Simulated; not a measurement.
# AlCd: the cost of one run

Method: DFT PBE, scalar-relativistic, plane waves, PAW.

## (1) The system as given

Symmetry: P-6m2, No. 187, hexagonal system. The conventional cell has a = 2.994 Å, b = 2.994 Å, c = 4.851 Å, α = 90.00°, β = 90.00°, γ = 120.00°. Around Mg (site symmetry -6m2) lie 6 Al at 2.98 Å and 6 Mg at 2.99 Å. Around Al (site symmetry -6m2) lie 6 Mg at 2.98 Å and 6 Al at 2.99 Å.

Structure file:

```
Mg Al
1.0
     2.99384    0.00000    0.00000
    -1.49692    2.59274    0.00000
     0.00000    0.00000    4.85148
Mg Al
1 1
Direct
  0.00000 0.00000 0.50000
  0.33333 0.66667 0.00000
```

The structure comes from the Materials Project (structure only).

## (2) Substitution of an element, cell strained: Mg → Cd, first probe

What differs from the listed cell: Cd takes all sites of Mg, and lengths are scaled by 1.007 as a first guess of the size; strain xx, yy, zz, yz, xz, xy = -1.8, -1.8, -4.8, +0.0, +0.0, +0.0 %.

Input file input.yaml:

```yaml
crystal:
  lattice:
    - [2.9610495041, 0.0, 0.0]
    - [-1.480524752, 2.5643440924, 0.0]
    - [0.0, 0.0, 4.6518081714]
  atoms:
    - { symbol: Cd, position: [0.0, 0.0, 0.5] }
    - { symbol: Al, position: [0.33333333, 0.66666667, 0.0] }
basis:
  ecutwfc: 420
kpoints:
  mp_grid: { grid: [9, 9, 4] }
hamiltonian:
  xc: pbe
scf:
  occupations: { method: gaussian, width: 0.1 }
output:
  forces: true
  stress: true
  eigenvalues: true
```

**Question.** How long does this run take on 1 thread of an Arm CPU, shared host, and how much memory does it need?

About 1.4 s, with a peak of 0.28 GiB.
